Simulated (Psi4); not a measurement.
**WOF4 (SMILES O=[W](F)(F)(F)F): PBE0/def2-SVP (core potential)**

Aim: the vertical ionisation energy of WOF4 at PBE0/def2-SVP (core potential), from 2 runs. 

Program for the calculation: Psi4 1.11.

16 further runs of the same task are left out: 13 that didn't finish, 3 set aside as unsound or not needed.

### Step 1. Starting point

The species is WOF4 (6 atoms), meant as a singlet with charge 0. As SMILES, `O=[W](F)(F)(F)F`. Geometry: relaxed at PBE0-D4/def2-TZVP.

Bond lengths: O1–W2 1.671 Å, W2–F3 1.848 Å, W2–F4 1.848 Å, W2–F5 1.848 Å, W2–F6 1.848 Å. Angles: O1–W2–F3 105.1°, O1–W2–F4 105.1°, O1–W2–F5 105.1°, O1–W2–F6 105.1°, F3–W2–F4 86.1°, F3–W2–F5 149.8°, F3–W2–F6 86.1°, F4–W2–F5 86.1°, F4–W2–F6 149.8°, F5–W2–F6 86.1°.

### Step 2. A single-point energy at PBE0/def2-SVP (core potential)

f4ow.xyz

```xyz
6
F4OW
O     -1.628740    -0.246930    -0.471180
W     -0.040770    -0.006180    -0.011790
F     -0.123740     1.167320     1.412930
F      0.534690     1.440420    -1.006790
F      0.958650    -1.040750    -1.171390
F      0.299900    -1.313890     1.248240
```

run.py

```python
import numpy as np
from ase.calculators.psi4 import Psi4
from ase.io import read

mol = read('f4ow.xyz')
calc = Psi4(atoms=mol, method='pbe0', basis='def2-SVP', memory='2200MB', num_threads=1, charge=0, multiplicity=1, label='psi4-calc', reference='rks')
calc.psi4.set_options({'puream': True, 'e_convergence': 1e-09, 'd_convergence': 1e-08, 'scf_type': 'pk', 'dft_radial_points': 99, 'dft_spherical_points': 590})
mol.calc = calc

print(f'energy: {mol.get_potential_energy():.6f} eV')
```

On the command line:

```
python run.py
```

psi4-calc.dat:

```text
[...]
    !!!  WARNING: ECP capability is in beta. Please check occupations closely.  !!!
[...]
  Running in c1 symmetry.
[...]
  Nuclear repulsion =  326.344038875797992
[...]
  Multiplicity = 1
[...]
  Nalpha       = 29
  Nbeta        = 29
[...]
    Number of basis functions: 102
[...]
   @RKS iter   1:  -540.37332723581494   -5.09166e-01   1.30897e-02 DIIS/ADIIS
[...]
   @RKS iter  13:  -541.09969413889496   -1.52340e-11   8.74321e-09 DIIS
[...]
    Orbital Energies [Eh]
    ---------------------
    Doubly Occupied:
       1A    -24.815722     2A    -24.815641     3A    -24.815560
       4A    -24.815554     5A    -19.304856     6A     -3.199310
       7A     -1.846839     8A     -1.840827     9A     -1.840827
      10A     -1.235973    11A     -1.229950    12A     -1.200228
      13A     -1.200220    14A     -1.009250    15A     -0.585987
      16A     -0.566944    17A     -0.566003    18A     -0.554428
      19A     -0.554425    20A     -0.519474    21A     -0.486857
      22A     -0.486854    23A     -0.477871    24A     -0.477869
      25A     -0.473860    26A     -0.457201    27A     -0.448054
      28A     -0.429727    29A     -0.429724
[...]
  @RKS Final Energy:  -541.09969413889496
   => Energetics <=
    Nuclear Repulsion Energy =            326.3440388757979918
    One-Electron Energy =               -1422.4398750178756927
    Two-Electron Energy =                 598.7205459067135962
    DFT Exchange-Correlation Energy =     -43.7244039035309200
    Empirical Dispersion Energy =           0.0000000000000000
    VV10 Nonlocal Energy =                  0.0000000000000000
    Total Energy =                       -541.0996941388949608
[...]
 Multipole Moments:
 ------------------------------------------------------------------------------------
     Multipole            Electronic (a.u.)      Nuclear  (a.u.)        Total (a.u.)
 ------------------------------------------------------------------------------------
 L = 1.  Multiply by 2.5417464519 to convert [e a0] to [Debye]
 Dipole X            :         -3.2728540            3.4207157            0.1478617
 Dipole Y            :         -0.4960279            0.5184683            0.0224404
 Dipole Z            :         -0.9467642            0.9895526            0.0427884
 Magnitude           :                                                    0.1555555
[...]
```

On the terminal:

```text
energy: -14724.072655 eV
```

Wall time 35 s (1 thread of Intel Xeon at 2.50GHz (Skylake/Cascade Lake), shared host); peak memory 1.2 GiB.

### Step 3. The doublet cation: energy and forces at UPBE0/def2-SVP (core potential)

job.dat

```
memory 2.2 GB

molecule {
  1 2
  O     -1.628740    -0.246930    -0.471180
  W     -0.040770    -0.006180    -0.011790
  F     -0.123740     1.167320     1.412930
  F      0.534690     1.440420    -1.006790
  F      0.958650    -1.040750    -1.171390
  F      0.299900    -1.313890     1.248240
  symmetry c1
}

set {
  basis def2-SVP
  reference uks
  puream true
  e_convergence 1e-09
  d_convergence 1e-08
  scf_type pk
  dft_radial_points 99
  dft_spherical_points 590
  maxiter 100
}

E = gradient('pbe0')
```

On the command line:

```
psi4 job.dat job.out -n 1
```

job.out, cut to the lines that bear on the results:

```text
[...]
    !!!  WARNING: ECP capability is in beta. Please check occupations closely.  !!!
[...]
  Running in c1 symmetry.
[...]
  Nuclear repulsion =  326.344038875797992
[...]
  Multiplicity = 2
[...]
  Nalpha       = 29
  Nbeta        = 28
[...]
    Number of basis functions: 102
[...]
   @UKS iter   1:  -540.00843391190176   -1.44272e-01   1.11365e-02 DIIS/ADIIS
[...]
   @UKS iter  46:  -540.58705170961161   -1.05729e-11   7.45744e-09 DIIS
[...]
   @S^2 Observed:                7.638522661E-01
[...]
  @UKS Final Energy:  -540.58705170961161
   => Energetics <=
    Nuclear Repulsion Energy =            326.3440388757979918
    One-Electron Energy =               -1407.0127357983601541
    Two-Electron Energy =                 583.4665758644849802
    DFT Exchange-Correlation Energy =     -43.3849306515345106
    Empirical Dispersion Energy =           0.0000000000000000
    VV10 Nonlocal Energy =                  0.0000000000000000
    Total Energy =                       -540.5870517096116146
[...]
 Multipole Moments:
 ------------------------------------------------------------------------------------
     Multipole            Electronic (a.u.)      Nuclear  (a.u.)        Total (a.u.)
 ------------------------------------------------------------------------------------
 L = 1.  Multiply by 2.5417464519 to convert [e a0] to [Debye]
 Dipole X            :         -3.9826652            3.4207157           -0.5619495
 Dipole Y            :         -0.6036527            0.5184683           -0.0851844
 Dipole Z            :         -1.1521147            0.9895526           -0.1625621
 Magnitude           :                                                    0.5911599
[...]
  -Total Gradient:
     Atom            X                  Y                   Z
    ------   -----------------  -----------------  -----------------
       1        0.125965407080     0.019097363198     0.036441017526
       2       -0.156072444989    -0.023658423497    -0.045148283207
       3        0.001435763526     0.013100913083     0.017151264447
       4        0.009127836137     0.016188147627    -0.011052990334
       5        0.013717632789    -0.010806664106    -0.012770657525
       6        0.006024868963    -0.013891164680     0.015437246361
[...]
```

Run time: 2.8 min. Hardware: 1 thread of Intel Xeon at 2.50GHz (Skylake/Cascade Lake), shared host; peak memory 1.2 GiB.

### Step 4. Outcome

At PBE0/def2-SVP (core potential):

| quantity | value |
| --- | --- |
| singlet WOF4: total energy | -541.09969 Eh |
| singlet WOF4: dipole moment | 0.40 D |
| singlet WOF4: HOMO energy | -11.69 eV |
| singlet WOF4: LUMO energy | -4.14 eV |
| singlet WOF4: HOMO–LUMO gap | 7.55 eV |
| doublet cation: total energy | -540.58705 Eh |
| doublet cation: HOMO energy (highest over α and β) | -18.76 eV |
| doublet cation: LUMO energy (lowest over α and β) | -16.21 eV |
| doublet cation: ⟨S²⟩ | 0.764 |
| doublet cation: largest force on an atom | 8.443 eV/Å |
| vertical ionisation energy (to the doublet cation) | 13.950 eV |

Removing an electron at fixed nuclei costs 13.95 eV (322 kcal/mol). −ε(HOMO) before ionisation, 11.69 eV, is 2.26 eV below this ionisation energy.
